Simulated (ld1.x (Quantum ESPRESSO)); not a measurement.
**Pseudopotential generation for Ni: RRKJ, PBEsol**

Do these settings give a usable potential? It is generated, then checked for transferability, scattering, ghosts and hardness.

Program: ld1.x (Quantum ESPRESSO) 7.5. Reference atom: PBEsol, scalar-relativistic, spherical and spin-unpolarised. All values are calculated.

## Step 1: The atom and the settings

The settings as typed:

```json
{
 "element": "nickel (Ni, Z = 28)",
 "type": "norm-conserving RRKJ (Kleinman–Bylander form)",
 "frozen core": "[Ar]",
 "valence charge": "10",
 "reference configuration": "3d9 4s1 4p0",
 "partial waves": "4p (bound, empty): rc 2.85 bohr; 3d (bound): rc 1.50 bohr; 4s (bound): rc 1.28 bohr",
 "local potential": "the s channel",
 "core correction": "a·sin(br)/r model core inside 1.05 bohr"
}
```

The nodes and maxima of the atom's own shells, from an earlier all-electron run, set the scale for the radii.

All-electron outer shells of the reference configuration (PBEsol, scalar-relativistic, ld1.x):

```csv
shell,level (eV),outermost node (bohr),outermost maximum (bohr)
3s,-105.72,0.30,0.64
3p,-66.33,0.27,0.65
3d,-4.67,–,0.63
4s,-4.49,0.93,2.35
4p,-0.70,1.02,3.60
```

## Step 2: The generation run

Ni.in

```
 &input
   title='Ni', zed=28., rel=1, dft='PBESOL', iswitch=3,
   config='[Ar] 3d9 4s1 4p0',
   nld=3, rlderiv=3.10, eminld=-2.0, emaxld=5.0, deld=0.02
 /
 &inputp
   pseudotype=2, tm=.false., rho0=0.001, lloc=0,
   nlcc=.true., rcore=1.05,
   file_pseudopw='Ni.UPF', file_wfcaegen='ae.wfc', file_wfcncgen='nc.wfc', file_beta='beta', file_chi='chi'
 /
3
4P  2  1   0.00   0.00  2.85  2.85  0.0
3D  3  2   9.00   0.00  1.50  1.50  0.0
4S  1  0   1.00   0.00  1.28  1.28  0.0
 &test
   configts(1)='3d9 4s1 4p0'
 /
```

The run is started by

```sh
$ ld1.x < Ni.in > Ni.out
```

What the program wrote to Ni.out (without the banner and most projector matrices):

```text
     Program LD1 v.7.5
     --------------------------- All-electron run ----------------------------

     Ni
     scalar relativistic calculation

     atomic number is 28.00
     dft =PBESOL   lsd =0 sic =0 latt =0  beta=0.20 tr2=1.0E-14
     Exchange-correlation= PBESOL
                           (   1   4  10   8   0   0   0)
     mesh =1195 r(mesh) =  98.77016 a.u. xmin = -7.00 dx = 0.01250
     1 Ry =  13.60569312 eV, c = 137.03599908

     n l     nl                  e(Ry)          e(Ha)          e(eV)
     1 0     1S 1( 2.00)      -602.6422      -301.3211     -8199.3650
     2 0     2S 1( 2.00)       -71.6831       -35.8416      -975.2989
     2 1     2P 1( 6.00)       -61.6407       -30.8204      -838.6649
     3 0     3S 1( 2.00)        -7.7705        -3.8853      -105.7234
     3 1     3P 1( 6.00)        -4.8753        -2.4377       -66.3322
     3 2     3D 1( 9.00)        -0.3429        -0.1714        -4.6649
     4 0     4S 1( 1.00)        -0.3302        -0.1651        -4.4932
     4 1     4P 1( 0.00)        -0.0512        -0.0256        -0.6961

     final scf error:  5.9E-15 reached in  31 iterations

     Etot =   -3038.591457 Ry,   -1519.295729 Ha,  -41342.142892 eV

     Ekin =    3080.403773 Ry,    1540.201886 Ha,   41911.028425 eV
     Encl =   -7305.183289 Ry,   -3652.591645 Ha,  -99392.082040 eV
     Eh   =    1310.444714 Ry,     655.222357 Ha,   17829.508636 eV
     Exc  =    -124.256655 Ry,     -62.128327 Ha,   -1690.597913 eV

     normalization and overlap integrals

     s(1S/1S) =  1.000000  <r> =   0.0541  <r2> =    0.0039  r(max) =   0.0353
     s(2S/2S) =  1.000000  <r> =   0.2451  <r2> =    0.0709  r(max) =   0.2055
     s(2P/2P) =  1.000000  <r> =   0.2154  <r2> =    0.0570  r(max) =   0.1641
     s(3S/3S) =  1.000000  <r> =   0.7436  <r2> =    0.6397  r(max) =   0.6410
     s(3P/3P) =  1.000000  <r> =   0.7846  <r2> =    0.7290  r(max) =   0.6491
     s(3D/3D) =  1.000000  <r> =   1.1111  <r2> =    1.7707  r(max) =   0.6331
     s(4S/4S) =  1.000000  <r> =   2.9980  <r2> =   10.6070  r(max) =   2.3521
     s(4P/4P) =  1.000000  <r> =   5.1500  <r2> =   33.0828  r(max) =   3.5977

     ------------------------ End of All-electron run ------------------------

     --------------------- Generating NC pseudopotential ---------------------

      Generating local pot.: lloc=0, matching radius rcloc =   1.2800

      Computing core charge for nlcc:

       r > 1.06 : true rho core
       r < 1.06 : rho core = a sin(br)/r    a=   9.35  b=   2.46

      Integrated core pseudo-charge :   5.57

      Wfc   4P  rcut= 2.837  Estimated cut-off energy=       21.33 Ry
      This function has    0 nodes for 0 < r <    2.837

      Wfc   3D  rcut= 1.519  Estimated cut-off energy=      101.65 Ry
      This function has    0 nodes for 0 < r <    1.519

     ------------------- End of pseudopotential generation -------------------

     [... the all-electron block is printed once more ...]


     Computing logarithmic derivative in   3.11605
     Computing logarithmic derivative in   3.11605
     Computing the partial wave expansion
       no projector for channel:   0
     R is outside the sphere for l=    1 j= 0.00
     R is outside the sphere for l=    2 j= 0.00

     ---------------------- Testing the pseudopotential ----------------------

     Ni
     scalar relativistic calculation

     atomic number is 28.00   valence charge is 10.00
     dft =PBESOL   lsd =0 sic =0 latt =0  beta=0.20 tr2=1.0E-14
     mesh =1195 r(mesh) =  98.77016 xmin = -7.00 dx = 0.01250

     n l     nl             e AE (Ry)        e PS (Ry)    De AE-PS (Ry)
     3 2     3D   1( 9.00)       -0.34286       -0.34286        0.00000
     1 0     4S   1( 1.00)       -0.33024       -0.33024       -0.00001
     2 1     4P   1( 0.00)       -0.05116       -0.05116        0.00000

     eps = 2.9E-15  iter = 12

     Etot =   -3038.591457 Ry,   -1519.295729 Ha,  -41342.142892 eV
     Etotps =   -81.686688 Ry,     -40.843344 Ha,   -1111.404011 eV

     Ekin =      98.627812 Ry,      49.313906 Ha,    1341.899744 eV
     Encl =     -19.408965 Ry,      -9.704483 Ha,    -264.072423 eV
     Ehrt =      72.433349 Ry,      36.216674 Ha,     985.505914 eV
     Ecxc =     -24.624955 Ry,     -12.312477 Ha,    -335.039580 eV
     (Ecc =      -8.024056 Ry,      -4.012028 Ha,    -109.172839 eV)
     Epseu=    -208.713929 Ry,    -104.356964 Ha,   -2839.697665 eV

     ---------------------- End of pseudopotential test ----------------------
```

Wall time 1.5 s (1 thread of Neoverse-V1, shared host). This counts the later configuration tests of the new file too.

All-electron and pseudo partial waves u(r) = r·R(r), from the program's wave files:

```tsv
r (bohr)	4p AE	4p PS
0.143	0.0779	0.0012
0.285	-0.0159	0.0048
0.428	-0.1086	0.0115
0.570	-0.1362	0.0218
0.713	-0.1142	0.0367
0.855	-0.0665	0.0563
0.998	-0.0087	0.0810
1.140	0.0499	0.1102
1.283	0.1060	0.1432
1.425	0.1568	0.1783
1.568	0.2027	0.2144
1.710	0.2430	0.2495
1.853	0.2786	0.2826
1.995	0.3093	0.3123
2.138	0.3360	0.3383
2.280	0.3587	0.3604
2.423	0.3781	0.3791
2.565	0.3942	0.3946
2.708	0.4076	0.4076
2.850	0.4182	0.4182
2.992	0.4265	0.4265
3.135	0.4328	0.4328
3.278	0.4371	0.4371
3.420	0.4397	0.4397
3.563	0.4408	0.4408
3.705	0.4405	0.4405
```

## Step 3: Testing the new file in other configurations

Ni.test.in

```
 &input
   title='Ni', zed=28., rel=1, dft='PBESOL', iswitch=2,
   config='[Ar] 3d9 4s1 4p0'
 /
 &test
   file_pseudo='Ni.UPF', nconf=8,
   configts(1)='3d9 4s1 4p0',
   configts(2)='3d8 4s2 4p0',
   configts(3)='3d8 4s1 4p0',
   configts(4)='3d8 4s0 4p0',
   configts(5)='3d8.5 4s1.5 4p0',
   configts(6)='3d9 4s0 4p0',
   configts(7)='3d8 4s1 4p1',
   configts(8)='3d6 4s0 4p0'
 /
```

The run is started by

```sh
$ ld1.x < Ni.test.in > Ni.test.out
```

Ni.test.out, the pseudopotential blocks, each with the warnings that came before it:

```text
     ---------------------- Testing the pseudopotential ----------------------

     Ni
     scalar relativistic calculation

     atomic number is 28.00   valence charge is 10.00
     dft =PBESOL   lsd =0 sic =0 latt =0  beta=0.20 tr2=1.0E-14
     mesh =1195 r(mesh) =  98.77016 xmin = -7.00 dx = 0.01250

     n l     nl             e AE (Ry)        e PS (Ry)    De AE-PS (Ry)
     3 2     3D   1( 9.00)       -0.34286       -0.34286        0.00000
     1 0     4S   1( 1.00)       -0.33024       -0.33024       -0.00001
     2 1     4P   1( 0.00)       -0.05116       -0.05116        0.00000

     eps = 8.0E-15  iter = 23

     Etot =   -3038.591457 Ry,   -1519.295729 Ha,  -41342.142892 eV
     Etotps =   -81.686689 Ry,     -40.843345 Ha,   -1111.404023 eV

     Ekin =      98.627812 Ry,      49.313906 Ha,    1341.899737 eV
     Encl =     -19.408965 Ry,      -9.704482 Ha,    -264.072416 eV
     Ehrt =      72.433349 Ry,      36.216674 Ha,     985.505917 eV
     Ecxc =     -24.624955 Ry,     -12.312477 Ha,    -335.039581 eV
     (Ecc =      -8.024056 Ry,      -4.012028 Ha,    -109.172839 eV)
     Epseu=    -208.713930 Ry,    -104.356965 Ha,   -2839.697680 eV

     ---------------------- End of pseudopotential test ----------------------

     ---------------------- Testing the pseudopotential ----------------------

     Ni
     [...]
     n l     nl             e AE (Ry)        e PS (Ry)    De AE-PS (Ry)
     3 2     3D   1( 8.00)       -0.65417       -0.62921       -0.02496  !
     1 0     4S   1( 2.00)       -0.41616       -0.41094       -0.00522  !
     2 1     4P   1( 0.00)       -0.08762       -0.08239       -0.00524  !

     eps = 7.6E-15  iter = 21

     Etot =   -3038.473244 Ry,   -1519.236622 Ha,  -41340.534517 eV
     Etotps =   -81.573044 Ry,     -40.786522 Ha,   -1109.857797 eV
     dEtot_ae =       0.118213 Ry
     dEtot_ps =       0.113645 Ry,   Delta E=       0.004568 Ry

     [...]
     ---------------------- End of pseudopotential test ----------------------

     ---------------------- Testing the pseudopotential ----------------------

     Ni
     [...]
     n l     nl             e AE (Ry)        e PS (Ry)    De AE-PS (Ry)
     3 2     3D   1( 8.00)       -1.31961       -1.28214       -0.03748  !
     1 0     4S   1( 1.00)       -0.96845       -0.96406       -0.00439
     2 1     4P   1( 0.00)       -0.55314       -0.54155       -0.01159  !

     eps = 9.9E-15  iter = 19

     Etot =   -3037.787020 Ry,   -1518.893510 Ha,  -41331.197968 eV
     Etotps =   -80.892269 Ry,     -40.446134 Ha,   -1100.595385 eV
     dEtot_ae =       0.804437 Ry
     dEtot_ps =       0.794420 Ry,   Delta E=       0.010017 Ry

     [...]
     ---------------------- End of pseudopotential test ----------------------

     Warning: n=1, l=0 expected 0 nodes, found 1
     Warning: n=3, l=2 expected 0 nodes, found 1
     ---------------------- Testing the pseudopotential ----------------------

     Ni
     [...]
     n l     nl             e AE (Ry)        e PS (Ry)    De AE-PS (Ry)
     3 2     3D   1( 8.00)       -2.08291       -2.11409        0.03118  !
     1 0     4S   1( 0.00)       -1.57641       -1.74573        0.16932  !
     2 1     4P   1( 0.00)       -1.08772       -1.08230       -0.00543  !

     eps = 8.9E-15  iter = 10

     Etot =   -3036.518386 Ry,   -1518.259193 Ha,  -41313.937317 eV
     Etotps =   -79.601454 Ry,     -39.800727 Ha,   -1083.032961 eV
     dEtot_ae =       2.073071 Ry
     dEtot_ps =       2.085235 Ry,   Delta E=      -0.012163 Ry

     [...]
     ---------------------- End of pseudopotential test ----------------------

     ---------------------- Testing the pseudopotential ----------------------

     Ni
     [...]
     n l     nl             e AE (Ry)        e PS (Ry)    De AE-PS (Ry)
     3 2     3D   1( 8.50)       -0.48586       -0.48252       -0.00334
     1 0     4S   1( 1.50)       -0.37127       -0.36969       -0.00157
     2 1     4P   1( 0.00)       -0.06830       -0.06648       -0.00182

     eps = 8.9E-15  iter = 22

     Etot =   -3038.560536 Ry,   -1519.280268 Ha,  -41341.722182 eV
     Etotps =   -81.655745 Ry,     -40.827873 Ha,   -1110.983012 eV
     dEtot_ae =       0.030922 Ry
     dEtot_ps =       0.030944 Ry,   Delta E=      -0.000022 Ry

     [...]
     ---------------------- End of pseudopotential test ----------------------

     ---------------------- Testing the pseudopotential ----------------------

     Ni
     [...]
     n l     nl             e AE (Ry)        e PS (Ry)    De AE-PS (Ry)
     3 2     3D   1( 9.00)       -0.95142       -0.94997       -0.00144
     1 0     4S   1( 0.00)       -0.83906       -0.83905       -0.00001
     2 1     4P   1( 0.00)       -0.46406       -0.46449        0.00043

     eps = 1.3E-15  iter = 13

     Etot =   -3038.012846 Ry,   -1519.006423 Ha,  -41334.270486 eV
     Etotps =   -81.108169 Ry,     -40.554085 Ha,   -1103.532859 eV
     dEtot_ae =       0.578611 Ry
     dEtot_ps =       0.578520 Ry,   Delta E=       0.000091 Ry

     [...]
     ---------------------- End of pseudopotential test ----------------------

     ---------------------- Testing the pseudopotential ----------------------

     Ni
     [...]
     n l     nl             e AE (Ry)        e PS (Ry)    De AE-PS (Ry)
     3 2     3D   1( 8.00)       -0.79571       -0.77741       -0.01830  !
     1 0     4S   1( 1.00)       -0.50666       -0.50830        0.00164
     2 1     4P   1( 1.00)       -0.15516       -0.15088       -0.00429

     eps = 5.2E-15  iter = 22

     Etot =   -3038.132919 Ry,   -1519.066460 Ha,  -41335.904168 eV
     Etotps =   -81.230337 Ry,     -40.615168 Ha,   -1105.195032 eV
     dEtot_ae =       0.458538 Ry
     dEtot_ps =       0.456352 Ry,   Delta E=       0.002185 Ry

     [...]
     ---------------------- End of pseudopotential test ----------------------

     ---------------------- Testing the pseudopotential ----------------------

     Ni
     [...]
     n l     nl             e AE (Ry)        e PS (Ry)    De AE-PS (Ry)
     3 2     3D   1( 6.00)       -5.02992       -5.15740        0.12747  !
     1 0     4S   1( 0.00)       -3.40905       -3.40905        0.00000
     2 1     4P   1( 0.00)       -2.72761       -2.68518       -0.04244  !

     eps = 2.2E-15  iter = 10

     Etot =   -3029.539189 Ry,   -1514.769595 Ha,  -41218.980514 eV
     Etotps =   -72.456356 Ry,     -36.228178 Ha,    -985.818942 eV
     dEtot_ae =       9.052268 Ry
     dEtot_ps =       9.230333 Ry,   Delta E=      -0.178065 Ry

     [...]
     ---------------------- End of pseudopotential test ----------------------
```

The tests as a table, with energies relative to 3d9 4s1 4p0. A star marks tests that logged a warning.

| valence configuration | charge | ΔE all-electron (eV) | error AE − PS (meV) |
| --- | --- | --- | --- |
| 3d8 4s2 4p0 | 0 | 1.608 | +62 |
| 3d8 4s1 4p0 | +1 | 10.945 | +136 |
| 3d8 4s0 4p0 * | +2 | 28.206 | -165 |
| 3d8.5 4s1.5 4p0 | 0 | 0.421 | -0.3 |
| 3d9 4s0 4p0 | +1 | 7.872 | +1.2 |
| 3d8 4s1 4p1 | 0 | 6.239 | +30 |
| 3d6 4s0 4p0 | +4 | 123.162 | -2423 |

## Step 4: Scattering by logarithmic derivatives

Taken from the files of the generation run. The phase is arctan(r·u′/u) with u = r·R, unwrapped, with energies in Ry. A pole is an energy at which the radial function vanishes at the test radius. The pseudo phase is shifted by a multiple of π to meet the all-electron one at the reference energy. Levels narrower than the energy grid can be missing from the poles. The last column is the largest difference on the grid between −1 and +1 Ry.

| channel | radius (bohr) | reference (Ry) | poles AE | poles PS | window around the reference with phases within 0.05 rad (Ry) | largest difference near zero (rad) |
| --- | --- | --- | --- | --- | --- | --- |
| s | 3.12 | -0.33 | 0.50 | 0.20, 0.69 | below 0.1 | 3.096 |
| p | 3.12 | -0.05 | 1.30 | 1.32 | below 2.8 | 0.002 |
| d | 3.12 | -0.34 | -0.29, 2.81 | -0.29, 3.12 | below 0.7 | 0.097 |

Phases (rad) along the scan:

```tsv
E (Ry)	s AE	s PS	p AE	p PS
-2.00	1.300	1.299	1.327	1.327
-1.52	1.233	1.231	1.284	1.284
-1.04	1.078	1.074	1.210	1.210
-0.56	0.344	0.337	1.042	1.042
-0.08	-1.237	-1.248	0.373	0.373
0.40	-1.540	-4.582	-1.081	-1.079
0.88	-1.662	-4.758	-1.449	-1.447
1.36	-1.761	-4.845	-1.583	-1.579
1.84	-1.900	-4.937	-1.671	-1.664
2.32	-2.240	-5.083	-1.764	-1.748
2.80	-3.473	-5.455	-1.914	-1.867
3.28	-4.281	-6.647	-2.351	-2.136
3.76	-4.496	-7.393	-3.781	-3.127
4.24	-4.590	-7.609	-4.364	-4.163
4.72	-4.645	-7.705	-4.529	-4.438
```

## Step 5: Cutoff and ghost test in a Bessel basis

This step uses the generator's waves and projectors in a separate script. Basis: spherical Bessel functions vanishing at 20 bohr, q² up to the cutoff; potential fixed at the reference.

All-electron valence levels (Ry): 4p -0.0512, 3d -0.3429, 4s -0.3302. The lowest levels of each channel (Ry) by cutoff; the last column sums, over occupied levels, occupation times the distance from the level at 400 Ry. A positive value at high cutoff is not a bound level.

```tsv
cutoff (Ry)	p #1	p #2	d #1	s #1	f #1	Σ f·Δε (mRy)
8	-3.9929	-0.0470	0.0631	-0.2847	0.1119	3699.5
15	-21.6330	-0.0510	0.0631	-0.2907	0.1119	3693.4
30	-27.5819	-0.0511	0.0630	-0.3097	0.1119	3673.5
45	-39.8758	-0.0511	0.0474	-0.3200	0.1119	3522.5
60	-45.3567	-0.0511	-0.3053	-0.3207	0.1119	347.7
90	-46.7690	-0.0511	-0.3421	-0.3215	0.1119	15.7
110	-47.9344	-0.0511	-0.3427	-0.3250	0.1119	6.9
140	-48.2387	-0.0511	-0.3428	-0.3294	0.1119	1.4
160	-49.0085	-0.0511	-0.3429	-0.3296	0.1119	0.8
200	-49.2647	-0.0511	-0.3429	-0.3300	0.1119	0.3
400	-49.8447	-0.0511	-0.3429	-0.3302	0.1119	0.0
```

The sum stays within 10 mRy from 110 Ry and within 1 mRy from 160 Ry. The sum leaves out empty levels, which can need more. Ghost test: ghost state, bound below the all-electron valence or empty levels of the same l: p at -678.2 eV.

## Step 6: What came out

| quantity | value |
| --- | --- |
| cutoffs for 10 and 1 mRy, occupied levels | 110 Ry and 160 Ry |
| bound ghosts | p at -678.17 eV |
| largest test error (AE − PS) | -2423 meV, for 3d6 4s0 4p0 |
| largest phase difference near zero energy, channels read | 3.096 rad |

A bound ghost (p) makes it unfit for use: electrons can fall into a state that the atom doesn't have. The worst unpolarised test, 3d6 4s0 4p0, is off by 2423 meV on 123.2 eV; by total energies transferability rates as poor. That test lies far up in energy; among those under 40 eV, nearer to bonding, the largest error is 165 meV. It counts as hard, with 110 Ry needed at the looser tolerance. The slowest occupied level is 4s: taken alone it needs 140 Ry to come within 1 mRy, against 80 Ry for 3d. Near zero energy the largest phase difference among the channels read is 3.10 rad, in the s channel. A step near π is an extra or missing state, not a misfit of shape. All of this concerns the isolated atom, not yet a solid.
